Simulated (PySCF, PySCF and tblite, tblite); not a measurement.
# C₅H₁₃NSi: a path driven as pyramidal inversion, and NMR exchange, part 2 of 2

PySCF and tblite. Atoms count from 0. The steps go on from the part before.

## Step 7: Shieldings, saddle of leg 1: PBE/pcSseg-1

The job: settings as JSON, then the geometry in Å.

```
{"job": {"kind": "nmr", "xc": "PBE", "basis": "pcSseg-1", "pop": false}, "charge": 0, "multiplicity": 1}
C     -2.300257    -0.358477     0.272109
N     -1.009729    -0.119841    -0.292112
C     -0.087782    -1.167984    -0.596700
C      1.116471    -1.207905     0.358612
C      2.002762     0.023085     0.186115
Si     0.981289     1.617637     0.372482
C     -0.607871     1.226575    -0.615120
H     -3.107721    -0.060010    -0.414152
H     -2.437682     0.194698     1.210985
H     -2.415788    -1.418887     0.489119
H     -0.613791    -2.125363    -0.554761
H      0.290206    -1.038566    -1.624118
H      0.746074    -1.255033     1.385026
H      1.692255    -2.117526     0.166167
H      2.460384    -0.011179    -0.805303
H      2.821267    -0.011455     0.906780
H      0.635400     1.831725     1.782985
H      1.704741     2.774708    -0.165463
H     -1.423204     1.903028    -0.361794
H     -0.447025     1.320769    -1.700857
```

The program printed:

```text
coarse grid: 16176 points
cycle   1  E = -541.8711428268  dE =  4.968e-01  |g| = 6.379e-01  |ddm| = 3.953e+00
cycle   2  E = -541.6208100447  dE =  2.503e-01  |g| = 1.151e+00  |ddm| = 2.459e+00
cycle   3  E = -541.9798434699  dE = -3.590e-01  |g| = 1.663e-01  |ddm| = 1.954e+00
cycle   4  E = -541.9856394109  dE = -5.796e-03  |g| = 5.770e-02  |ddm| = 2.465e-01
cycle   5  E = -541.9862724071  dE = -6.330e-04  |g| = 1.443e-02  |ddm| = 6.957e-02
cycle   6  E = -541.9863166096  dE = -4.420e-05  |g| = 5.856e-03  |ddm| = 2.283e-02
cycle   7  E = -541.9863252343  dE = -8.625e-06  |g| = 8.565e-04  |ddm| = 6.630e-03
final grid: 148800 points
cycle   8  E = -542.0418930661  dE = -3.854e-05  |g| = 1.523e-02  |ddm| = 4.321e-02
cycle   9  E = -542.0417664267  dE =  1.266e-04  |g| = 2.644e-02  |ddm| = 4.806e-02
cycle  10  E = -542.0419516682  dE = -1.852e-04  |g| = 3.179e-03  |ddm| = 3.534e-02
cycle  11  E = -542.0419538014  dE = -2.133e-06  |g| = 6.214e-04  |ddm| = 3.912e-03
cycle  12  E = -542.0419538801  dE = -7.870e-08  |g| = 1.317e-04  |ddm| = 7.600e-04
cycle  13  E = -542.0419538840  dE = -3.947e-09  |g| = 4.253e-05  |ddm| = 1.824e-04
cycle  14  E = -542.0419538845  dE = -4.643e-10  |g| = 6.477e-06  |ddm| = 5.360e-05
converged SCF energy = -542.0419538845

GIAO shielding tensors (ppm)
atom      isotropic    diamagn.    paramagn.     s11        s22        s33       span
  0 C      135.409     243.539    -108.130    100.506    120.183    185.537     85.030
  1 N      249.159     330.752     -81.593    176.409    265.504    305.565    129.157
  2 C      120.376     246.270    -125.893    104.368    108.531    148.231     43.863
  3 C      151.060     248.998     -97.938    132.059    158.709    162.412     30.353
  4 C      170.583     250.561     -79.979    153.382    177.324    181.041     27.659
  5 Si     405.357     881.164    -475.807    380.620    404.180    431.272     50.652
  6 C      141.745     248.572    -106.828    116.676    122.491    186.067     69.391
  7 H       28.518      28.303       0.215     23.589     26.070     35.895     12.306
  8 H       28.398      30.016      -1.618     23.142     26.551     35.501     12.359
  9 H       29.205      30.100      -0.895     25.402     26.864     35.349      9.947
 10 H       28.686      31.677      -2.992     23.808     28.999     33.250      9.442
 11 H       28.827      31.653      -2.825     24.229     28.700     33.553      9.324
 12 H       30.259      32.330      -2.072     27.079     28.749     34.948      7.870
 13 H       29.944      30.561      -0.617     24.946     28.231     36.655     11.709
 14 H       30.835      30.897      -0.063     27.276     28.661     36.567      9.291
 15 H       30.456      29.332       1.124     25.849     27.630     37.889     12.039
 16 H       27.605      29.738      -2.133     24.298     25.798     32.720      8.422
 17 H       27.658      28.901      -1.243     24.513     24.827     33.633      9.121
 18 H       29.019      30.997      -1.978     25.014     27.837     34.206      9.192
 19 H       28.616      30.259      -1.643     23.360     27.739     34.749     11.389
```

Run time: 53 s. Hardware: 1 thread of Arm Neoverse V1, shared host; peak memory 0.72 GiB.

Key values: HOMO -3.91 eV, LUMO 0.35 eV; dipole 0.84 D.

The fields below are evaluated on a grid from the run's orbitals.

Frontier orbitals at PBE/pcSseg-1, with the share of their density that lies nearest to each atom:

```csv
orbital,energy (eV),lies on
HOMO,-3.91,N1 55 %
LUMO,0.35,"H16, H17, H18 about 10 % each; Si5 10 %; H8, H19 about 8 % each"
```

ELF in a plane through or near 7 of the atoms.

Ten even steps from '0' (0.00) to '9' (1.00):
```
0000000000000000000000000000
0000000000000000000000000000
0000000022100000000000000000
0000003999820000000000000000
0000018999951003897100000000
0000029999952227999300000000
0000003899637767998000000000
0000000023128817550038740000
0000000035536744730299992000
0000002577620136574599995000
0000004897510257575379871000
0000002675436414621111000000
0000000121347423720010000000
0000000005763469992000000000
0000000049981049996000000000
0000000049981018992000000000
0000000002310000100000000000
0000000000000000000000000000
0000000000000000000000000000
0000000000000000000000000000
```
The map spans 11.4 Å across and 10.3 Å up, centred on the molecule. Atoms in the plane (x, y in Å): N1 (1.0, 0.0), C2 (0.3, -1.1), C6 (0.5, 1.3), H7 (3.1, 0.3), H10 (0.9, -2.0), H17 (-2.0, 2.5), H18 (1.2, 2.1).

log10 of the density (e/Å³) in the same plane.

Values, 10 rows by 14 columns:
```
-4.0 -4.0 -4.0 -4.0 -3.9 -3.9 -4.0 -4.0 -4.0 -4.0 -4.0 -4.0 -4.0 -4.0
-4.0 -4.0 -3.7 -2.9 -2.3 -2.4 -2.9 -3.3 -3.4 -3.7 -4.0 -4.0 -4.0 -4.0
-4.0 -4.0 -2.8 -1.7 -0.6 -0.7 -1.5 -1.6 -1.2 -1.7 -3.0 -4.0 -4.0 -4.0
-4.0 -4.0 -2.8 -1.7 -0.6 -0.4 -0.4 -0.1  0.2 -0.9 -2.1 -2.6 -3.2 -4.0
-4.0 -4.0 -2.6 -1.8 -0.8 -0.5 -0.4  0.1  0.1 -0.9 -0.7 -1.1 -2.2 -3.6
-4.0 -3.5 -2.1 -0.9  0.2 -0.2 -0.8 -0.2  0.5 -0.2 -0.4 -1.1 -2.2 -3.6
-4.0 -3.8 -2.5 -1.7 -0.9 -0.5 -0.1  0.8 -0.1 -1.3 -1.5 -2.2 -3.0 -4.0
-4.0 -4.0 -3.9 -2.9 -1.6 -0.6 -1.1 -0.9 -0.5 -1.6 -2.7 -3.4 -4.0 -4.0
-4.0 -4.0 -4.0 -3.7 -2.6 -2.0 -2.3 -2.5 -2.4 -3.0 -3.9 -4.0 -4.0 -4.0
-4.0 -4.0 -4.0 -4.0 -4.0 -3.8 -3.9 -4.0 -4.0 -4.0 -4.0 -4.0 -4.0 -4.0
```
The map spans 11.4 Å across and 10.3 Å up, centred on the molecule. Atoms in the plane (x, y in Å): N1 (1.0, 0.0), C2 (0.3, -1.1), C6 (0.5, 1.3), H7 (3.1, 0.3), H10 (0.9, -2.0), H17 (-2.0, 2.5), H18 (1.2, 2.1).

On the surface of density 0.002 e/bohr³ the electrostatic potential runs from -0.42 V near N1 to 0.68 V near H9.

## Step 8: Shieldings, end: PBE/pcSseg-1

The job: settings as JSON, then the geometry in Å.

```
{"job": {"kind": "nmr", "xc": "PBE", "basis": "pcSseg-1", "pop": false}, "charge": 0, "multiplicity": 1}
C     -1.998988    -0.333516     0.458818
N     -1.133373    -0.175065    -0.685070
C     -0.094665    -1.179121    -0.785432
C      0.959706    -1.206318     0.332542
C      1.850769     0.034855     0.322508
Si     0.792604     1.614325     0.383536
C     -0.627220     1.182368    -0.827496
H     -2.863695     0.319032     0.332709
H     -1.523139    -0.085242     1.418945
H     -2.348351    -1.364913     0.499393
H     -0.592722    -2.153468    -0.827244
H      0.411313    -1.021278    -1.743598
H      0.460145    -1.294994     1.299561
H      1.569465    -2.104184     0.198223
H      2.449913     0.028485    -0.590957
H      2.554536    -0.014381     1.154973
H      0.300579     1.854541     1.746723
H      1.534851     2.785102    -0.088826
H     -1.474808     1.864040    -0.736015
H     -0.263075     1.277175    -1.855902
```

The program printed:

```text
coarse grid: 16176 points
cycle   1  E = -541.8755133791  dE =  4.634e-01  |g| = 6.355e-01  |ddm| = 3.926e+00
cycle   2  E = -541.6630139759  dE =  2.125e-01  |g| = 1.083e+00  |ddm| = 2.113e+00
cycle   3  E = -541.9838301677  dE = -3.208e-01  |g| = 1.494e-01  |ddm| = 1.577e+00
cycle   4  E = -541.9886747524  dE = -4.845e-03  |g| = 5.533e-02  |ddm| = 2.174e-01
cycle   5  E = -541.9892457818  dE = -5.710e-04  |g| = 1.449e-02  |ddm| = 6.187e-02
cycle   6  E = -541.9892876052  dE = -4.182e-05  |g| = 4.992e-03  |ddm| = 2.094e-02
cycle   7  E = -541.9892939973  dE = -6.392e-06  |g| = 9.386e-04  |ddm| = 6.227e-03
final grid: 148800 points
cycle   8  E = -542.0467828643  dE = -6.475e-05  |g| = 1.588e-02  |ddm| = 5.529e-02
cycle   9  E = -542.0466599177  dE =  1.229e-04  |g| = 2.659e-02  |ddm| = 4.410e-02
cycle  10  E = -542.0468466563  dE = -1.867e-04  |g| = 2.766e-03  |ddm| = 3.151e-02
cycle  11  E = -542.0468483247  dE = -1.668e-06  |g| = 8.478e-04  |ddm| = 3.750e-03
cycle  12  E = -542.0468484654  dE = -1.407e-07  |g| = 1.267e-04  |ddm| = 8.454e-04
cycle  13  E = -542.0468484684  dE = -2.943e-09  |g| = 6.329e-05  |ddm| = 2.008e-04
cycle  14  E = -542.0468484693  dE = -9.791e-10  |g| = 9.752e-06  |ddm| = 7.040e-05
converged SCF energy = -542.0468484693

GIAO shielding tensors (ppm)
atom      isotropic    diamagn.    paramagn.     s11        s22        s33       span
  0 C      138.852     247.997    -109.145    112.686    124.045    179.824     67.138
  1 N      226.221     322.985     -96.764    180.728    238.719    259.216     78.488
  2 C      120.612     246.800    -126.188    105.584    110.163    146.088     40.504
  3 C      164.290     249.995     -85.705    158.097    160.368    174.403     16.306
  4 C      171.569     250.260     -78.691    154.832    176.584    183.291     28.459
  5 Si     412.467     881.190    -468.723    374.811    416.812    445.776     70.965
  6 C      139.169     249.452    -110.283    116.296    118.486    182.724     66.428
  7 H       29.126      29.836      -0.710     25.301     26.682     35.395     10.094
  8 H       28.485      31.381      -2.896     24.572     27.773     33.111      8.539
  9 H       29.428      30.282      -0.854     25.808     26.502     35.974     10.166
 10 H       28.518      31.085      -2.567     23.272     28.286     33.997     10.725
 11 H       28.624      31.866      -3.242     24.239     28.316     33.316      9.077
 12 H       29.568      32.327      -2.759     26.254     29.043     33.405      7.151
 13 H       30.426      30.598      -0.173     25.028     28.616     37.633     12.605
 14 H       30.682      30.822      -0.140     26.957     28.651     36.438      9.481
 15 H       30.398      29.491       0.907     25.716     27.766     37.713     11.997
 16 H       27.009      29.624      -2.615     23.851     25.575     31.602      7.752
 17 H       28.093      29.254      -1.161     24.858     25.595     33.827      8.968
 18 H       29.031      30.722      -1.690     24.683     27.910     34.501      9.817
 19 H       28.460      30.791      -2.331     23.591     27.600     34.189     10.598
```

Wall time 45 s (1 thread of Arm Neoverse V1, shared host); peak memory 0.73 GiB.

In short: HOMO -4.29 eV, LUMO 0.24 eV; dipole 0.59 D.

## Step 9: Kinetics and line shapes

The job: settings as JSON, then the geometry in Å.

```
{"job": {"smiles": "CN1CCC[SiH2]C1", "charge": 0, "mult": 1, "motion": "inversion", "what": "nitrogen in a ring", "atoms": [1], "drives": [{"terms": [["t", [6, 0, 2, 1], 0.3333333333333333], ["t", [0, 2, 6, 1], 0.3333333333333333], ["t", [2, 6, 0, 1], 0.3333333333333333]], "neg": true, "n": 8}], "study": "path", "level": {"kind": "nmr", "xc": "PBE", "basis": "pcSseg-1"}, "fields": [80, 300, 600], "first": 3, "seed": 423, "kind": "path"}, "charge": 0, "multiplicity": 1}
C     -2.411715    -0.385187    -0.062320
N     -1.019908    -0.115557     0.229116
C     -0.149703    -1.149151    -0.303147
C      1.210175    -1.176790     0.392375
C      2.076937     0.022626     0.019882
Si     1.115380     1.614938     0.396325
C     -0.636021     1.209745    -0.228063
H     -2.629703    -0.390196    -1.143229
H     -3.027353     0.381025     0.408131
H     -2.690243    -1.353642     0.352789
H     -0.640590    -2.112334    -0.136831
H     -0.003522    -1.032046    -1.393578
H      1.041204    -1.188108     1.470528
H      1.719271    -2.106205     0.121164
H      2.323486    -0.033433    -1.042599
H      3.021384    -0.024684     0.562204
H      1.086717     1.873467     1.838918
H      1.666059     2.767956    -0.327173
H     -1.357882     1.924750     0.172018
H     -0.699122     1.283505    -1.329546
```

The program printed:

```text
stationary points (kcal/mol above the start)
  n  kind          group   xTB      DFT    lowest mode
  0  minimum      C1       0.00     0.00     108.1
  1  saddle       C1       5.74     6.42    -254.5
  2  minimum      C1       0.10     2.86     125.5

GFN2-xTB energies: T/K, barrier G, reaction G (kcal/mol), k forward, k back (1/s)
 150.00     4.80     0.50   3.19e+05   1.72e+06
 200.00     4.78     0.53   2.47e+07   9.38e+07
 250.00     4.78     0.56   3.43e+08   1.05e+09
 298.15     4.80     0.58   1.89e+09   5.05e+09
 350.00     4.83     0.61   7.06e+09   1.69e+10
 400.00     4.87     0.63   1.82e+10   4.02e+10
 500.00     4.99     0.67   6.88e+10   1.34e+11

PBE/pcSseg-1 + D3(BJ) energies: T/K, barrier G, reaction G (kcal/mol), k forward, k back (1/s)
 150.00     5.48     3.25   3.23e+04   1.78e+09
 200.00     5.47     3.28   4.44e+06   1.71e+10
 250.00     5.47     3.31   8.68e+07   6.78e+10
 298.15     5.48     3.33   5.98e+08   1.66e+11
 350.00     5.51     3.36   2.65e+09   3.31e+11
 400.00     5.55     3.38   7.72e+09   5.43e+11
 500.00     5.67     3.42   3.46e+10   1.08e+12
```

Barriers by level (kcal/mol; entropies in cal/(mol K)). Zero-point and thermal terms come from xTB in every row. ΔG‡ leaves symmetry out; the rate counts one path; effective ΔG‡, where given, is the barrier that would give that rate by Eyring's equation alone:

```csv
level,ΔE‡,with zero-point,ΔH‡,ΔS‡,ΔG‡ (298 K),ΔE of reaction,k at 298 K (1/s),effective ΔG‡
GFN2-xTB,5.74,4.88,4.82,0.1,4.80,0.10,1.9e+09,4.80
PBE/pcSseg-1 + D3(BJ),6.42,5.57,5.50,0.1,5.48,2.86,6e+08,5.48
```

Sites that the driver pairs across this motion, and where their lines would merge (no couplings; faster rotations or exchange between molecules can average them sooner):

```csv
nucleus,sites: shielding (ppm),proton frequency (MHz),spread (Hz),coalescence (K),lines at 298 K
²⁹Si,Si5: 389.7; Si5 (end): 412.5,600,2717,not given,–
¹³C,C3: 150.6; C3 (end): 164.3,600,2067,not given,–
¹³C,C0: 126.8; C0 (end): 138.9,600,1820,not given,–
¹⁵N,N1: 203.3; N1 (end): 226.2,600,1392,not given,–
¹H,H19: 29.92; H19 (end): 28.46,600,876,not given,–
¹H,H11: 29.89; H11 (end): 28.62,600,763,not given,–
¹H,H13: 29.54; H13 (end): 30.43,600,529,not given,–
¹³C,C6: 135.9; C6 (end): 139.2,600,488,not given,–
```

A dash: the driver gave no coalescence for this row (it judged the minor form too scarce).

Rows that set an atom against itself at the end compare its shielding in the two forms.

## Step 10: Outcome

This closing draws on all 2 parts.

```
                       quantity                             value
barrier (PBE/pcSseg-1 + D3(BJ))  ΔE‡ 6.4, ΔG‡(298 K) 5.5 kcal/mol
             barrier (GFN2-xTB)                  ΔE‡ 5.7 kcal/mol
                  rate at 298 K                         6e+08 s⁻¹
                end of the path       2.9 kcal/mol from the start
```

**Reading.** The barrier is 6.4 kcal/mol at the DFT level (xTB: 5.7); with thermal terms and the count of paths the DFT value gives a rate of 6e+08 s⁻¹ at 298 K. An error of 1.4 kcal/mol changes that rate tenfold.
